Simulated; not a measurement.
# ZnSe (buck sheet): the cost of one run

Computed with an electronic-structure code (DFT PBEsol, scalar-relativistic, plane waves, PAW, unless a step's input says otherwise).

## Step 1: The structure to begin with

The structure is trigonal, space group P3m1 (No. 156). The conventional cell has a = 3.844 Å, b = 3.844 Å, c = 18.000 Å, α = 90.00°, β = 90.00°, γ = 120.00°. Zn (site symmetry 3m) is surrounded by 3 Se at 2.27 Å. Se (site symmetry 3m) is surrounded by 3 Zn at 2.27 Å.

Coordinates:

```xyz
2
Lattice="3.8435 0.0000 0.0000 -1.9218 3.3286 0.0000 0.0000 0.0000 18.0000" Properties=species:S:1:pos:R:3 pbc="T T T"
Zn    0.0000    2.2191    9.0000
Se    1.9218    1.1095    9.5005
```

(A quick probe on a coarse mesh, which set the mesh and smearing, is not shown.)

## Step 3: The relaxation

File input.yaml:

```yaml
crystal:
  lattice:
    - [3.843537, 0.0, 0.0]
    - [-1.921768, 3.328601, 0.0]
    - [0.0, 0.0, 18.0]
  atoms:
    - { symbol: Zn, position: [0.33333333, 0.66666667, 0.5] }
    - { symbol: Se, position: [0.66666667, 0.33333333, 0.52780311] }
  periodic: [true, true, false]
basis:
  ecutwfc: 420
kpoints:
  mp_grid: { grid: [12, 12, 1] }
hamiltonian:
  xc: pbesol
scf:
  occupations: { method: gaussian, width: 0.02 }
output:
  forces: true
  stress: true
  eigenvalues: true
  write_density: true
  write_potential: true
  elf: true
  volumetric_format: npy
relax:
  adjacent_minimum: "off"
  f_tol: 0.005
  max_steps: 80
  cell: { stress_2d_tol: 0.02 }
```

Launch:

```console
dft run input.yaml --threads 4 --pin off --max-ram 11264MiB --backend cpu --events-out ev --progress --plain --runs-dir out
```

Q: Estimate wall time and peak memory on 4 threads of AMD EPYC 9R45 (Zen 5), shared host.

About 9 s, with a peak of 0.7 GiB.
